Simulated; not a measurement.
**Se3S2: a trial structure relaxed**

Where does Se3S2 go from the start given, Ga3Ni2 type (P-3m1, No. 164)?

Program: an electronic-structure code. Level of theory: DFT PBE, scalar-relativistic, plane waves, PAW. These are calculated values, not measurements.

**1. Starting point**

It takes space group P-3m1 (No. 164, trigonal). Conventional cell: a = 4.800 Å, b = 4.800 Å, c = 5.796 Å, α = 90.00°, β = 90.00°, γ = 120.00°. Around Se (site symmetry -3m) lie 6 S at 2.88 Å. Around Se (site symmetry 3m) lie 5 S at 2.82 to 3.09 Å and 3 Se at 3.13 Å. S (site symmetry 3m) is surrounded by 8 Se at 2.82 to 3.09 Å and 3 S at 3.20 Å.

Structure file:

```cif
data_structure
_symmetry_space_group_name_H-M 'P 1'
_symmetry_Int_Tables_number 1
_cell_length_a 4.8005
_cell_length_b 4.8005
_cell_length_c 5.7961
_cell_angle_alpha 90.000
_cell_angle_beta 90.000
_cell_angle_gamma 120.000
_cell_volume 115.67
loop_
_atom_site_label
_atom_site_type_symbol
_atom_site_fract_x
_atom_site_fract_y
_atom_site_fract_z
_atom_site_occupancy
Se1 Se 0.00000 0.00000 0.00000 1
Se2 Se 0.33333 0.66667 0.62500 1
Se3 Se 0.66667 0.33333 0.37500 1
S1 S 0.33333 0.66667 0.13800 1
S2 S 0.66667 0.33333 0.86200 1
```

**2. A first look at the start**

File input.yaml:

```yaml
crystal:
  lattice:
    - [4.8004730848, 0.0, 0.0]
    - [-2.4002365424, 4.1573316416, 0.0]
    - [0.0, 0.0, 5.7961285498]
  atoms:
    - { symbol: Se, position: [0.0, 0.0, 0.0] }
    - { symbol: Se, position: [0.3333333333, 0.6666666667, 0.625] }
    - { symbol: Se, position: [0.6666666667, 0.3333333333, 0.375] }
    - { symbol: S, position: [0.3333333333, 0.6666666667, 0.138] }
    - { symbol: S, position: [0.6666666667, 0.3333333333, 0.862] }
basis:
  ecutwfc: 420
kpoints:
  mp_grid: { grid: [6, 6, 4] }
hamiltonian:
  xc: pbe
scf:
  occupations: { method: gaussian, width: 0.1 }
  lower_state_search: "off"
output:
  forces: true
  stress: true
  eigenvalues: true
```

Run with:

```console
$ dft run input.yaml --threads 1 --pin off --max-ram 2560MiB --backend cpu --events-out ev --progress --plain --runs-dir out
```

What it wrote (excerpt; [...] marks lines left out):

```text
[...]
SCF converged after 7 iterations
Free energy (F): -18207.008653 eV
[...]
E sigma→0 (E₀):  -18206.997191 eV
Entropy (-TS):   -0.022924 eV (-4.585 meV/atom)
Fermi energy:    7.103164 eV
[...]
--- Forces (eV/Å), atoms counted from 1 ---
  atom   1  Se     0.00000000     0.00000000     0.00000000
  atom   2  Se     0.00000000     0.00000000    -0.37630801
  atom   3  Se    -0.00000000    -0.00000000     0.37630801
  atom   4  S     -0.00000000    -0.00000000    -0.11347726
  atom   5  S      0.00000000     0.00000000     0.11347726
[...]
--- Stress (GPa, compression-positive) ---
       -6.191012       0.000000       0.000000
        0.000000      -6.191012      -0.000000
       -0.000000      -0.000000      -7.324840
  P = ⅓ Tr σ = -6.5690 GPa (-65.690 kbar)
--- Band table (eV; the first three rows and the last of 24) ---
[...]
```

Wall time 4.8 s (1 thread of Arm Neoverse V2, shared host); peak memory 0.38 GiB.

Read-out: pressure -6.6 GPa, largest force 0.38 eV/Å, gap on this mesh none (metal). With stress or forces this large, a rough relaxation on a coarse mesh goes ahead of the careful one.

**3. A loose first relaxation**

input.yaml: that of step 2 with these lines changed.

```diff
@@ -24 +24,6 @@
   eigenvalues: true
+relax:
+  adjacent_minimum: "off"
+  f_tol: 0.04
+  max_steps: 70
+  cell: { stress_tol: 0.4 }
```

Run with:

```console
$ dft run input.yaml --threads 1 --pin off --max-ram 2560MiB --backend cpu --events-out ev --progress --plain --runs-dir out
```

What it wrote:

```text
Warning: RAYON_NUM_THREADS=1 ignored (pool sized by the plan → 1); use --threads N
Engine: dft, aarch64-unknown-linux-gnu
Pseudopotentials: kind: paw
Pseudopotential: Se, paw, valence charge 16, recommended cutoff 420 eV (normal), Se.paw
Pseudopotential: S, paw, valence charge 6, recommended cutoff 420 eV (normal), S.paw
Functional definition: PBE
  parameter kappa = 0.804
  parameter beta = 0.06672455060314922
  exchange = pbe_x(kappa = kappa, mu = beta*pi^2/3)
  correlation = pbe_c(beta = beta)
Crystal: 5 atoms, lattice volume = 115.674 Å³
Basis set: ecut = 420 eV, 2227 PW (Γ), exchange–correlation on 72×72×80 points (8 copies of the dense FFT grid, shifted against one another)
Bands: 36, of which v1, the nominal top of the filled ones, is band 30 counted from 1 (29 counted from 0)
Symmetry: 12 space group operations
Space group: P-3m1 (ITA 164), of the structure as read, at distance tolerance 4.9e-5 Å
k-points: 24 of 144
Non-local potential: Se, projectors of the file, l = 0: 2, l = 1: 2, l = 2: 3, l = 3: 1
Non-local potential: S, projectors of the file, l = 0: 2, l = 1: 2, l = 2: 2
PAW form: soft (Blöchl's): semilocal exchange-correlation on the pseudo side does not see the compensation charge
PAW one-centre angular grid: Se, 590 points (default); XC on 64 Gauss nodes
PAW one-centre angular grid: S, 110 points (default); XC on 64 Gauss nodes
Initial density: superposition of atomic densities (neutral atoms: chi_scale 0, normalization atom), corrected by the library's trained network
Initial wavefunctions: pseudopotential atomic-orbital guess
Functional: x = pbe(κ = 0.804, μ = 0.2195149727645171), c = pbe(β = 0.06672455060314922)
SCF iter   1: F=—  HF=-18207.015441 eV  |F-HF|=—  |Δ(HF+E_count)|=         —  Δρ=4.31e-3  dr2=5.58e-2  ethr=1.77e-3  ⟨swp⟩=6.7  Hψ=3337  notcnv=0
preconditioner: auto → LDOS  [metal: Δε(μ)=0.031 eV  Ē_g=7.932 eV  σ=0.100 eV  W_gap=0.17  n_scr=22 (ndim 8)  ℏωp=18.9 eV  f_vac=0.048  D(μ)=4.69/eV (n_scr^D=40)  β→1.0]
SCF iter   2: F=—  HF=-18207.010249 eV  |F-HF|=—  |Δ(HF+E_count)|=   5.19e-3  Δρ=2.06e-3  dr2=8.95e-3  ethr=9.30e-5  ⟨swp⟩=2.0  Hψ=1232  notcnv=0  defer=15
SCF iter   3: F=—  HF=-18207.008817 eV  |F-HF|=—  |Δ(HF+E_count)|=   1.43e-3  Δρ=3.92e-4  dr2=5.20e-4  ethr=1.49e-5  ⟨swp⟩=2.0  Hψ=1083  notcnv=0  defer=15
SCF iter   4: F=—  HF=-18207.008775 eV  |F-HF|=—  |Δ(HF+E_count)|=   4.14e-5  Δρ=8.35e-5  dr2=1.58e-5  ethr=8.67e-7  ⟨swp⟩=2.0  Hψ=1180  notcnv=0  defer=15
SCF iter   5: F=—  HF=-18207.008652 eV  |F-HF|=—  |Δ(HF+E_count)|=   1.23e-4  Δρ=2.36e-5  dr2=1.21e-6  ethr=2.64e-8  ⟨swp⟩=2.0  Hψ=1402  notcnv=0  defer=15
SCF iter   6: F=—  HF=-18207.008653 eV  |F-HF|=—  |Δ(HF+E_count)|=   4.58e-7  Δρ=8.04e-6  dr2=1.13e-7  ethr=1.67e-10  ⟨swp⟩=8.0  Hψ=3661  notcnv=0
SCF iter   7: F=-18207.008653 eV  HF=-18207.008653 eV  |F-HF|=1.07e-8  |Δ(HF+E_count)|=   4.38e-8  Δρ=2.66e-6  dr2=1.43e-8  ethr=1.67e-10  ⟨swp⟩=4.3  Hψ=2817  notcnv=0
SCF 1 converged in 7 iterations: F = -18207.008653 eV  dr2 = 1.43e-8
relax step   1: F+E_penalty+E_count = -18207.00865268 eV  Δ(F+E_penalty+E_count) = +0.000e0 eV  max|allowed force component| = 3.763e-1 eV/Å  Δτ_max = 0.0000 Å  P = -6.569 GPa  Ω = 115.674 Å³  (7 SCF iters, dr2 threshold 1.00e-7 eV, accepted)
Crystal: 5 atoms, lattice volume = 99.542 Å³
Basis set: ecut = 420 eV, 1945 PW (Γ), exchange–correlation on 72×72×80 points (8 copies of the dense FFT grid, shifted against one another)
Initial density: handed on by an earlier stage of this run
Initial wavefunctions: those handed on with the density
iter 1 solved again at ethr=9.02e-5 eV; its pass at ethr=3.10e-3 eV (dr2=5.41e-2 eV) is discarded
SCF iter   1: F=—  HF=-18207.428825 eV  |F-HF|=—  |Δ(HF+E_count)|=         —  Δρ=6.25e-3  dr2=5.38e-2  ethr=9.02e-5  ⟨swp⟩=1.0  Hψ=4082  notcnv=0
preconditioner: auto → LDOS  [metal: Δε(μ)=0.041 eV  Ē_g=8.681 eV  σ=0.100 eV  W_gap=0.23  n_scr=22 (ndim 8)  ℏωp=20.4 eV  f_vac=0.029  D(μ)=4.70/eV (n_scr^D=40)  β→1.0]
SCF iter   2: F=—  HF=-18207.420050 eV  |F-HF|=—  |Δ(HF+E_count)|=   8.77e-3  Δρ=1.20e-3  dr2=1.79e-3  ethr=8.97e-5  ⟨swp⟩=2.2  Hψ=1137  notcnv=0
SCF iter   3: F=—  HF=-18207.420188 eV  |F-HF|=—  |Δ(HF+E_count)|=   1.38e-4  Δρ=4.36e-4  dr2=2.25e-4  ethr=2.98e-6  ⟨swp⟩=2.0  Hψ=1587  notcnv=0
SCF iter   4: F=—  HF=-18207.420122 eV  |F-HF|=—  |Δ(HF+E_count)|=   6.65e-5  Δρ=1.54e-4  dr2=6.38e-5  ethr=3.75e-7  ⟨swp⟩=2.0  Hψ=1592  notcnv=0
SCF iter   5: F=—  HF=-18207.420114 eV  |F-HF|=—  |Δ(HF+E_count)|=   8.05e-6  Δρ=3.01e-5  dr2=1.34e-6  ethr=1.06e-7  ⟨swp⟩=3.0  Hψ=1516  notcnv=0
SCF iter   6: F=-18207.420114 eV  HF=-18207.420114 eV  |F-HF|=4.33e-8  |Δ(HF+E_count)|=   5.58e-8  Δρ=7.31e-6  dr2=9.08e-8  ethr=8.33e-10  ⟨swp⟩=5.2  Hψ=3590  notcnv=0
SCF 2 converged in 6 iterations: F = -18207.420114 eV  dr2 = 9.08e-8
relax step   2: F+E_penalty+E_count = -18207.42011357 eV  Δ(F+E_penalty+E_count) = -4.115e-1 eV  max|allowed force component| = 4.467e-1 eV/Å  Δτ_max = 0.0906 Å  P = +1.483 GPa  Ω = 99.542 Å³  energy of the carried Pulay correction = +7.727e-4 eV  (6 SCF iters, dr2 threshold 5.00e-7 eV, accepted)
Crystal: 5 atoms, lattice volume = 100.533 Å³
Basis set: ecut = 420 eV, 1969 PW (Γ), exchange–correlation on 72×72×80 points (8 copies of the dense FFT grid, shifted against one another)
iter 1 solved again at ethr=7.64e-5 eV; its pass at ethr=3.10e-3 eV (dr2=4.58e-2 eV) is discarded
SCF iter   1: F=—  HF=-18207.646026 eV  |F-HF|=—  |Δ(HF+E_count)|=         —  Δρ=6.40e-3  dr2=4.59e-2  ethr=7.64e-5  ⟨swp⟩=1.0  Hψ=3882  notcnv=0
preconditioner: auto → LDOS  [metal: Δε(μ)=0.014 eV  Ē_g=8.758 eV  σ=0.100 eV  W_gap=0.08  n_scr=22 (ndim 8)  ℏωp=20.3 eV  f_vac=0.030  D(μ)=3.78/eV (n_scr^D=22)  β→1.0]
SCF iter   2: F=—  HF=-18207.640972 eV  |F-HF|=—  |Δ(HF+E_count)|=   5.05e-3  Δρ=1.46e-3  dr2=1.62e-3  ethr=7.64e-5  ⟨swp⟩=2.0  Hψ=1131  notcnv=0
SCF iter   3: F=—  HF=-18207.641092 eV  |F-HF|=—  |Δ(HF+E_count)|=   1.20e-4  Δρ=5.39e-4  dr2=3.70e-4  ethr=2.70e-6  ⟨swp⟩=2.0  Hψ=1548  notcnv=0
SCF iter   4: F=—  HF=-18207.641019 eV  |F-HF|=—  |Δ(HF+E_count)|=   7.25e-5  Δρ=1.89e-4  dr2=3.73e-5  ethr=6.17e-7  ⟨swp⟩=2.4  Hψ=1626  notcnv=0
SCF iter   5: F=—  HF=-18207.641012 eV  |F-HF|=—  |Δ(HF+E_count)|=   7.30e-6  Δρ=4.60e-5  dr2=2.74e-6  ethr=6.22e-8  ⟨swp⟩=2.9  Hψ=1527  notcnv=0
SCF iter   6: F=-18207.641012 eV  HF=-18207.641012 eV  |F-HF|=1.75e-8  |Δ(HF+E_count)|=   2.44e-7  Δρ=9.91e-6  dr2=1.18e-7  ethr=8.33e-10  ⟨swp⟩=5.3  Hψ=3736  notcnv=0
SCF 3 converged in 6 iterations: F = -18207.641012 eV  dr2 = 1.18e-7
relax step   3: F+E_penalty+E_count = -18207.64101188 eV  Δ(F+E_penalty+E_count) = -2.209e-1 eV  max|allowed force component| = 7.685e-1 eV/Å  Δτ_max = 0.1643 Å  P = +2.063 GPa  Ω = 100.533 Å³  energy of the carried Pulay correction = +7.219e-4 eV  (6 SCF iters, dr2 threshold 5.00e-7 eV, accepted)
[... from here on, the SCF cycles and remarks between the steps are left out ...]
relax step   4: F+E_penalty+E_count = -18207.98389910 eV  Δ(F+E_penalty+E_count) = -3.429e-1 eV  max|allowed force component| = 5.386e-1 eV/Å  Δτ_max = 0.1967 Å  P = +1.421 GPa  Ω = 104.055 Å³  energy of the carried Pulay correction = +5.451e-4 eV  (6 SCF iters, dr2 threshold 5.00e-7 eV, accepted)
relax step   5: F+E_penalty+E_count = -18208.26863935 eV  Δ(F+E_penalty+E_count) = -2.847e-1 eV  max|allowed force component| = 1.014e-1 eV/Å  Δτ_max = 0.1950 Å  P = +0.118 GPa  Ω = 108.434 Å³  energy of the carried Pulay correction = +3.330e-4 eV  (6 SCF iters, dr2 threshold 5.00e-7 eV, accepted)
relax step   6: F+E_penalty+E_count = -18208.36504887 eV  Δ(F+E_penalty+E_count) = -9.641e-2 eV  max|allowed force component| = 2.776e-1 eV/Å  Δτ_max = 0.1837 Å  P = -0.771 GPa  Ω = 111.351 Å³  energy of the carried Pulay correction = +1.963e-4 eV  (7 SCF iters, dr2 threshold 5.00e-7 eV, accepted)
relax step   7: F+E_penalty+E_count = -18208.42343789 eV  Δ(F+E_penalty+E_count) = -5.839e-2 eV  max|allowed force component| = 4.946e-1 eV/Å  Δτ_max = 0.0252 Å  P = -0.326 GPa  Ω = 109.265 Å³  energy of the carried Pulay correction = +2.937e-4 eV  (6 SCF iters, dr2 threshold 5.00e-7 eV, accepted)
relax step   8: F+E_penalty+E_count = -18208.50182548 eV  Δ(F+E_penalty+E_count) = -7.839e-2 eV  max|allowed force component| = 2.324e-1 eV/Å  Δτ_max = 0.0726 Å  P = -0.568 GPa  Ω = 108.351 Å³  energy of the carried Pulay correction = +3.369e-4 eV  (5 SCF iters, dr2 threshold 5.00e-7 eV, accepted)
relax step   9: F+E_penalty+E_count = -18208.49886952 eV  Δ(F+E_penalty+E_count) = +2.956e-3 eV  max|allowed force component| = 1.977e-1 eV/Å  Δτ_max = 0.1298 Å  P = +1.254 GPa  Ω = 105.467 Å³  energy of the carried Pulay correction = +4.758e-4 eV  (6 SCF iters, dr2 threshold 5.00e-7 eV, rejected (line search))
relax step  10: F+E_penalty+E_count = -18208.52098571 eV  Δ(F+E_penalty+E_count) = -1.916e-2 eV  max|allowed force component| = 3.079e-2 eV/Å  Δτ_max = 0.0649 Å  P = -0.035 GPa  Ω = 107.196 Å³  energy of the carried Pulay correction = +3.921e-4 eV  (7 SCF iters, accepted)
Basis set: ecut = 420 eV, 2099 PW (Γ), exchange–correlation on 72×72×72 points (8 copies of the dense FFT grid, shifted against one another)
Initial wavefunctions: pseudopotential atomic-orbital guess (no wavefunctions were taken with the density)
iter 1 solved again at ethr=1.09e-7 eV; its pass at ethr=3.10e-3 eV (dr2=6.54e-5 eV) is discarded
SCF iter   1: F=—  HF=-18208.516387 eV  |F-HF|=—  |Δ(HF+E_count)|=         —  Δρ=5.27e-4  dr2=7.88e-6  ethr=1.09e-7  ⟨swp⟩=3.0  Hψ=5546  notcnv=0
preconditioner: auto → LDOS  [metal: Δε(μ)=0.039 eV  Ē_g=8.823 eV  σ=0.100 eV  W_gap=0.22  n_scr=22 (ndim 8)  ℏωp=19.6 eV  f_vac=0.031  D(μ)=5.24/eV (n_scr^D=58)  β→1.0]
SCF iter   2: F=—  HF=-18208.520602 eV  |F-HF|=—  |Δ(HF+E_count)|=   4.21e-3  Δρ=1.65e-5  dr2=7.30e-7  ethr=1.31e-8  ⟨swp⟩=2.7  Hψ=1696  notcnv=0
SCF iter   3: F=—  HF=-18208.520601 eV  |F-HF|=—  |Δ(HF+E_count)|=   1.20e-6  Δρ=8.36e-6  dr2=1.76e-7  ethr=1.22e-9  ⟨swp⟩=2.0  Hψ=1587  notcnv=0
SCF iter   4: F=—  HF=-18208.520601 eV  |F-HF|=—  |Δ(HF+E_count)|=   1.94e-7  Δρ=3.96e-6  dr2=2.61e-8  ethr=2.93e-10  ⟨swp⟩=2.0  Hψ=1580  notcnv=0
SCF iter   5: F=—  HF=-18208.520601 eV  |F-HF|=—  |Δ(HF+E_count)|=   6.50e-8  Δρ=1.57e-6  dr2=4.62e-9  ethr=4.36e-11  ⟨swp⟩=2.2  Hψ=1230  notcnv=0
SCF iter   6: F=-18208.520601 eV  HF=-18208.520601 eV  |F-HF|=3.64e-11  |Δ(HF+E_count)|=   4.78e-9  Δρ=3.49e-7  dr2=2.25e-10  ethr=5.33e-12  ⟨swp⟩=4.2  Hψ=3161  notcnv=0
SCF 11 converged in 6 iterations: F = -18208.520601 eV  dr2 = 2.25e-10
relax step  11: F+E_penalty+E_count = -18208.52060092 eV  Δ(F+E_penalty+E_count) = +3.848e-4 eV  max|allowed force component| = 3.078e-2 eV/Å  Δτ_max = 0.0000 Å  P = -0.034 GPa  Ω = 107.196 Å³  stress off target by 7.51e-2 GPa  SCF on the basis re-selected at this cell (its energy is not comparable with the rows above)  (6 SCF iters)
basis re-selected at this cell: Δ(F+E_penalty+E_count) = +3.848e-4 eV, ΔP = +0.001 GPa vs the last step (what re-selecting the basis moved, of the pressure what is left beyond the Pulay correction that the steps carried, after the strain that the cell walked since its last selection, with what the two solves' SCF thresholds leave and, on support functions, any second-order correction that the steps lacked; it is no measure of the basis error at this ecutwfc). The dense FFT grid was sized anew with the basis: this SCF ran on 36×36×36 points, the steps before it on 36×36×40, so part of this shift can come from that change (see relax.cell in the input reference). This SCF's stress stands 7.51e-2 GPa from its target on what of the cell is left free (relax.cell.stress_tol is 4.00e-1 GPa) and its largest allowed force component is 3.08e-2 eV/Å (relax.f_tol is 4.00e-2 eV/Å): within both
SCF converged after 6 iterations
Free energy (F): -18208.520601 eV
Harris-Foulkes:  -18208.520601 eV  (|F-HF|=3.64e-11)
Internal energy: -18208.494427 eV  (E = F + TS)
E sigma→0 (E₀):  -18208.507514 eV
Entropy (-TS):   -0.026174 eV (-5.235 meV/atom)
Fermi energy:    8.309938 eV
--- Per-component energies (eV) ---
  E_band       = -1144.575762
  E_kinetic    = 557.069519
  E_local      = -7475.477887  (includes V_loc(G=0)·N_el)
  E_nonlocal   = -1722.793620
  E_hartree    = 3659.567267
  E_xc         = -501.733107
  E_vxc        = -462.738526  (∫ρ·V_xc dr)
  E_paw        = -6937.369819  (= ΣΔE_a)
  E_vpaw       = 640.230826  (= ΣTr[D̂ρ^β])
  E_aug_tail   = -0.001823  (compensation charges beyond the density's cutoff)
  E_ewald      = -5787.754956
  E_smearing   = -0.026174  (= −TS)
  E_closure    = -0.000000  (closes the sum)
  Σ components = -18208.520601   (vs F -18208.520601, Δ=0.00e0)
--- Forces (eV/Å), atoms counted from 1 ---
  atom   1  Se    -0.00000000    -0.00000000     0.00000000
  atom   2  Se     0.00000000     0.00000000     0.01839543
  atom   3  Se     0.00000000    -0.00000000    -0.01839543
  atom   4  S      0.00000000    -0.00000000    -0.03077656
  atom   5  S      0.00000000     0.00000000     0.03077656
  max |Σ_I F_I| component: 9.25e-18 eV/Å
--- Stress (GPa, compression-positive) ---
       -0.075112      -0.000000      -0.000000
       -0.000000      -0.075112       0.000000
       -0.000000       0.000000       0.047737
  P = ⅓ Tr σ = -0.0342 GPa (-0.342 kbar)
--- Band table (eV; the first three rows and the last of 24) ---
  k-point 0: bands = ["-40.1857", "-40.1765", "-40.1754", "-40.1754", "-40.1712", "-40.1712", "-40.1510", "-40.1510", "-40.1424", "-40.1424", "-40.0637", "-40.0637", "-39.8170", "-39.8170", "-39.7328", "-7.7298", "-4.9344", "-4.5488", "-2.5299", "-1.2876", "1.1800", "3.0298", "3.0298", "3.6080", "3.9331", "3.9331", "5.6146", "5.6146", "7.5071", "8.5278", "8.5278", "11.3829", "11.3829", "11.9499", "13.5325", "13.7270"]
  k-point 1: bands = ["-40.1857", "-40.1765", "-40.1754", "-40.1754", "-40.1712", "-40.1712", "-40.1510", "-40.1510", "-40.1424", "-40.1424", "-40.0637", "-40.0637", "-39.8170", "-39.8170", "-39.7328", "-7.4554", "-5.5044", "-4.2495", "-2.7309", "-2.1208", "2.5860", "3.2944", "3.2944", "4.0200", "4.0200", "5.0293", "5.0776", "5.0776", "7.2433", "8.1782", "8.1782", "9.5630", "11.3611", "11.3611", "11.4767", "14.9106"]
  k-point 2: bands = ["-40.1857", "-40.1765", "-40.1754", "-40.1754", "-40.1712", "-40.1712", "-40.1510", "-40.1510", "-40.1424", "-40.1424", "-40.0637", "-40.0637", "-39.8170", "-39.8170", "-39.7328", "-6.8734", "-6.3571", "-3.3901", "-3.3776", "-2.8293", "3.8896", "3.8896", "4.1149", "4.1149", "4.2454", "4.2454", "5.1516", "5.9968", "7.4529", "7.6780", "7.8516", "7.8516", "8.4029", "11.3547", "11.3547", "16.4768"]
  k-point 23: bands = ["-40.1819", "-40.1819", "-40.1757", "-40.1733", "-40.1733", "-40.1708", "-40.1555", "-40.1459", "-40.1459", "-40.1379", "-40.0637", "-40.0637", "-39.8170", "-39.8170", "-39.7328", "-5.1400", "-5.1400", "-4.9987", "-4.9987", "-4.5798", "2.9779", "4.4108", "4.4108", "4.4488", "6.3446", "6.3446", "6.8330", "6.8330", "7.0825", "7.0825", "7.1448", "8.9426", "9.8083", "9.8083", "10.3987", "15.0878"]
--- Relaxed structure (10 steps of the walk, 9 accepted, 1 SCFs on fresh bases) ---
  F+E_penalty+E_count = -18208.52060092 eV   max|allowed force component| = 3.078e-2 eV/Å   (the final SCF, on the basis selected at the relaxed cell)
  cell:  # Å, volume = 107.1958 Å³
    - [4.915301898948961, 7.997619962867289e-33, -5.0599669949674584e-33]
    - [-2.4576509494744805, 4.256776311759692, 4.3375832309641875e-33]
    - [-5.956707427893675e-33, 2.100121208552252e-34, 5.1232647861918155]
  atoms:
    - { symbol: Se, position: [6.737393053824285e-34, -3.3972479167838887e-35, 2.873184268825781e-18] }
    - { symbol: Se, position: [0.3333333333333333, 0.6666666666666666, 0.5002415858007279] }
    - { symbol: Se, position: [0.6666666666666666, 0.3333333333333333, 0.4997584141992722] }
    - { symbol: S, position: [0.3333333333333333, 0.6666666666666666, 0.0019078120065590721] }
    - { symbol: S, position: [0.6666666666666666, 0.3333333333333333, 0.9980921879934411] }
```

It took 55 s on 1 thread of Arm Neoverse V2, shared host; peak memory 0.4 GiB.

Relaxation path:

```
step  energy from step 1 (eV/cell)  largest force component (eV/Å)  pressure (GPa)  volume (Å³)
   1                        0.0000                          0.3763           -6.57       115.67
   2                       -0.4115                          0.4467            1.48        99.54
   3                       -0.6324                          0.7685            2.06       100.53
   4                       -0.9752                          0.5386            1.42       104.05
   5                       -1.2600                          0.1014            0.12       108.43
   6                       -1.3564                          0.2776           -0.77       111.35
   7                       -1.4148                          0.4946           -0.33       109.26
   8                       -1.4932                          0.2324           -0.57       108.35
   9                       -1.4902                          0.1977            1.25       105.47
  10                       -1.5123                          0.0308           -0.04       107.20
  11                       -1.5119                          0.0308           -0.03       107.20
```

Step 1 is the start. Step 11 repeats the geometry before it on a plane-wave basis chosen anew for that cell, so its energy need not be comparable with the rows above. Step 9 was tried and not accepted.

|  | before | after | change |
| --- | --- | --- | --- |
| a (Å) | 4.800 | 4.915 | +2.4 % |
| b (Å) | 4.800 | 4.915 | +2.4 % |
| c (Å) | 5.796 | 5.123 | -11.6 % |
| volume (Å³/atom) | 23.13 | 21.44 | -7.3 % |
| shortest distance (Å) | 2.823 | 2.553 | -9.6 % |
| space group (0.01 Å) | P-3m1 | P-3m1 | same |

The run keeps the 12 symmetry operations of the start, so it could not have lowered the symmetry.

(Part 1 of 2 ends here.)
